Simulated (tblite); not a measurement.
**GFN1-xTB run of C2H6ClNSi (SMILES C=CN[SiH2]Cl)**

Aim: the energy change on altering one bond length of C2H6ClNSi at GFN1-xTB, from 2 runs. 

The results are computed with tblite 0.8.0.

31 further runs of the same task are left out: 31 set aside as unsound or not needed.

### 1 The structure to begin with

C2H6ClNSi has 11 atoms, charge 0, and is taken as a singlet. SMILES: `C=CN[SiH2]Cl`. The coordinates come from a PBE0-D4/def2-TZVP relaxation. This is one conformer, not always the lowest.

Bond lengths: C1–C2 1.330 Å, C2–N3 1.387 Å, N3–Si4 1.712 Å, Si4–Cl5 2.062 Å, C1–H6 1.080 Å, C1–H7 1.085 Å, C2–H8 1.087 Å, N3–H9 1.010 Å, Si4–H10 1.477 Å, Si4–H11 1.478 Å. Some angles: C1–C2–N3 126.2°, C2–N3–Si4 125.4°, N3–Si4–Cl5 114.0°, C1–C2–H8 120.0°, N3–C2–H8 113.8°, C2–C1–H6 120.2°, C2–C1–H7 122.0°, C2–N3–H9 114.3°, Si4–N3–H9 119.0°, N3–Si4–H10 107.6°.

### 2 Energy and forces at GFN1-xTB

script.py reads:

```python
"""GFN1-xTB energy and gradient"""
import json
import numpy as np
from tblite.interface import Calculator

symbols = ["C", "C", "N", "Si", "Cl", "H", "H", "H", "H", "H", "H"]
numbers = np.array([6, 6, 7, 14, 17, 1, 1, 1, 1, 1, 1])
positions = np.array([  # bohr
    [0.532714, 3.874694, 1.218306],
    [-0.311049, 1.801854, 0.074833],
    [0.933903, -0.500211, -0.073510],
    [-0.370386, -3.274517, -1.104734],
    [-2.537524, -5.096213, 1.573575],
    [-0.575800, 5.589054, 1.184291],
    [2.329843, 3.918158, 2.203043],
    [-2.125753, 1.825097, -0.887604],
    [2.606121, -0.549154, 0.844519],
    [1.723241, -5.000782, -1.760091],
    [-2.081533, -2.695316, -3.233888],
])

xtb = Calculator("GFN1-xTB", numbers, positions, charge=0, uhf=0)
xtb.set("accuracy", 0.1)
xtb.add("spin-polarization", 1.0)
wfn = xtb.singlepoint()

print(f"Total energy: {wfn.get('energy') * 627.5095:.8f} kcal/mol")
eps = np.atleast_2d(wfn.get("orbital-energies")) * 27.211386
occ = np.atleast_2d(wfn.get("orbital-occupations"))
filled = occ.sum(axis=0) if eps.shape[0] == 1 else occ[0]
homo = np.nonzero(filled > 0.5)[0].max()
print("  MO   occupation   energy/eV")
for i in range(max(0, homo - 4), min(eps.shape[1], homo + 5)):
    print(f"{i + 1:4d} {filled[i]:10.4f} {eps[0, i]:12.4f}")
mu = wfn.get("dipole") * 2.541746
print(f"dipole: {np.linalg.norm(mu):.4f} D, components " + " ".join(f"{c:.4f}" for c in mu))
q = wfn.get("charges")
g = wfn.get("gradient")
print("atom     charge      dE/dx        dE/dy        dE/dz   (Eh/bohr)")
for i, s in enumerate(symbols):
    print(f"{s:<2}{i + 1:<3} {q[i]:9.4f} {g[i, 0]:12.7f} {g[i, 1]:12.7f} {g[i, 2]:12.7f}")
print(f"gradient norm {np.linalg.norm(g):.6f} Eh/bohr")
out = {k: np.asarray(wfn.get(k)).tolist() for k in ("energy", "gradient", "charges", "dipole", "orbital-energies", "orbital-occupations")}
out.update(symbols=symbols, positions=(positions * 0.529177210903).tolist())
json.dump(out, open("results.json", "w"))
```

Launch:

```console
$ python script.py
```

Standard output:

```text
------------------------------------------------------------
  cycle        total energy    energy error   density error
------------------------------------------------------------
      1     -16.81266536399  -1.6986124E+01   3.9863721E-01
      2     -16.85073691579  -3.8071552E-02   2.2428639E-01
      3     -16.85135527396  -6.1835817E-04   4.1298313E-02
      4     -16.85163574293  -2.8046897E-04   5.4107808E-03
      5     -16.85173396097  -9.8218036E-05   2.4574626E-03
      6     -16.85174348412  -9.5231524E-06   4.2283024E-04
      7     -16.85174382627  -3.4215020E-07   8.1752652E-05
      8     -16.85174383220  -5.9290279E-09   1.8785697E-05
      9     -16.85174383350  -1.3008012E-09   5.5504293E-06
     10     -16.85174383359  -8.6124885E-11   9.9621313E-07
------------------------------------------------------------

 total:                                   0.031 sec
Total energy: -10574.62934714 kcal/mol
  MO   occupation   energy/eV
  11     1.0000     -13.0311
  12     1.0000     -12.9223
  13     1.0000     -12.7690
  14     1.0000     -12.4241
  15     1.0000     -10.7226
  16     0.0000      -5.9801
  17     0.0000      -4.8235
  18     0.0000      -4.2425
  19     0.0000      -3.7982
dipole: 1.5568 D, components 1.4679 0.3586 -0.3743
atom     charge      dE/dx        dE/dy        dE/dz   (Eh/bohr)
C 1     -0.1686   -0.0031038    0.0036216   -0.0003272
C 2      0.1308    0.0035745   -0.0112872    0.0002248
N 3     -0.3694   -0.0038966    0.0055387   -0.0029682
Si4      0.3522    0.0150422    0.0246192    0.0030342
Cl5     -0.1176   -0.0087117   -0.0073999    0.0105650
H 6      0.0319   -0.0013993    0.0003234   -0.0011153
H 7      0.0265    0.0018661   -0.0010040    0.0009108
H 8      0.0225    0.0012954   -0.0000587    0.0007903
H 9      0.2178   -0.0038643   -0.0074877   -0.0017725
H 10    -0.0646    0.0072633   -0.0083446   -0.0018857
H 11    -0.0615   -0.0080658    0.0014791   -0.0074562
gradient norm 0.040441 Eh/bohr
```

It took 0.4 s on 1 thread of Intel Xeon at 2.50GHz (Skylake/Cascade Lake), shared host.

### 3 The distorted shape, same level

input.xyz reads:

```xyz
11

C      0.834047     3.224853     1.081250
C      0.387547     2.127953     0.476150
N      1.046347     0.909753     0.397650
Si    -0.196000    -1.732800    -0.584600
Cl    -1.342800    -2.696800     0.832700
H      0.247447     4.132053     1.063250
H      1.785047     3.247853     1.602350
H     -0.572753     2.140253    -0.033150
H      1.931247     0.883853     0.883450
H      0.911900    -2.646300    -0.931400
H     -1.101500    -1.426300    -1.711300
```

job.py reads:

```python
# GFN1-xTB energy and gradient with ASE
import json
import numpy as np
from ase.io import read
from tblite.ase import TBLite
from ase.units import kcal, mol as mol_
from ase.units import Debye

system = read("input.xyz")
start = system.get_positions()

system.calc = TBLite(
    method="GFN1-xTB",
    charge=0,
    accuracy=0.1,
    spin_polarization=1.0,
    verbosity=0,
)
print(f"Potential energy: {system.get_potential_energy() / (kcal / mol_):.6f} kcal/mol")
print(f"Dipole: {np.linalg.norm(system.get_dipole_moment()) / Debye:.4f} D")
for a, q in zip(system, system.get_charges()):
    print(f"{a.symbol}{a.index + 1} {q:+.4f}")
print("Forces (eV/angstrom):")
for a, F in zip(system, system.get_forces()):
    print(f"{a.symbol:<2} {F[0]:11.6f} {F[1]:11.6f} {F[2]:11.6f}")
json.dump(dict(energy=system.get_potential_energy(), forces=system.get_forces().tolist(), dipole=system.get_dipole_moment().tolist(), charges=system.get_charges().tolist(),
               symbols=system.get_chemical_symbols(), start=start.tolist(), final=system.positions.tolist()), open("results.json", "w"))
```

Launch:

```console
$ python job.py
```

Standard output:

```text
Potential energy: -10475.226097 kcal/mol
Dipole: 4.0994 D
C1 -0.1791
C2 +0.1420
N3 -0.4990
Si4 +0.4053
Cl5 -0.0404
H6 +0.0178
H7 +0.0184
H8 -0.0035
H9 +0.1925
H10 -0.0280
H11 -0.0260
Forces (eV/angstrom):
C     0.441432    0.610783    0.618612
C     0.038598   -2.629591   -0.278567
N    -1.209423    0.241190   -1.475077
Si   -0.319422    0.389199    1.360801
Cl    0.768054    0.715012   -0.820108
H     0.144631    0.065948   -0.080025
H    -0.090395    0.063978   -0.022955
H    -0.088579    0.030559   -0.080123
H     0.031206   -0.144949    0.439919
H    -0.132646    0.482674    0.064169
H     0.416544    0.175197    0.273355
```

Run time: 1.6 s. Hardware: 1 thread of Intel Xeon at 2.50GHz (Skylake/Cascade Lake), shared host; peak memory 0.09 GiB.

### 4 Outcome

At GFN1-xTB:

| quantity | value |
| --- | --- |
| first shape: total energy | -16.85174 Eh |
| first shape: dipole moment | 1.56 D |
| first shape: HOMO energy | -10.72 eV |
| first shape: LUMO energy | -5.98 eV |
| first shape: HOMO–LUMO gap | 4.74 eV |
| first shape: largest force on an atom | 1.492 eV/Å |
| distorted shape: total energy | -16.69334 Eh |
| distorted shape: dipole moment | 4.10 D |
| distorted shape: largest force on an atom | 2.645 eV/Å |
| energy change with the N3–Si4 bond stretched from 1.712 to 3.081 Å | 4.311 eV |

What this shows: With the N3–Si4 bond stretched from 1.712 to 3.081 Å the energy rises by 4.31 eV (416 kJ/mol). The first shape isn't relaxed at this level, so the change isn't measured from a minimum. The largest force (first shape) is 1.49 eV/Å: the shape isn't a stationary point for this species at this level. Mulliken charges (first shape) run from -0.37 on N3 to +0.35 on Si4. Mulliken charges (distorted shape) run from -0.50 on N3 to +0.41 on Si4.
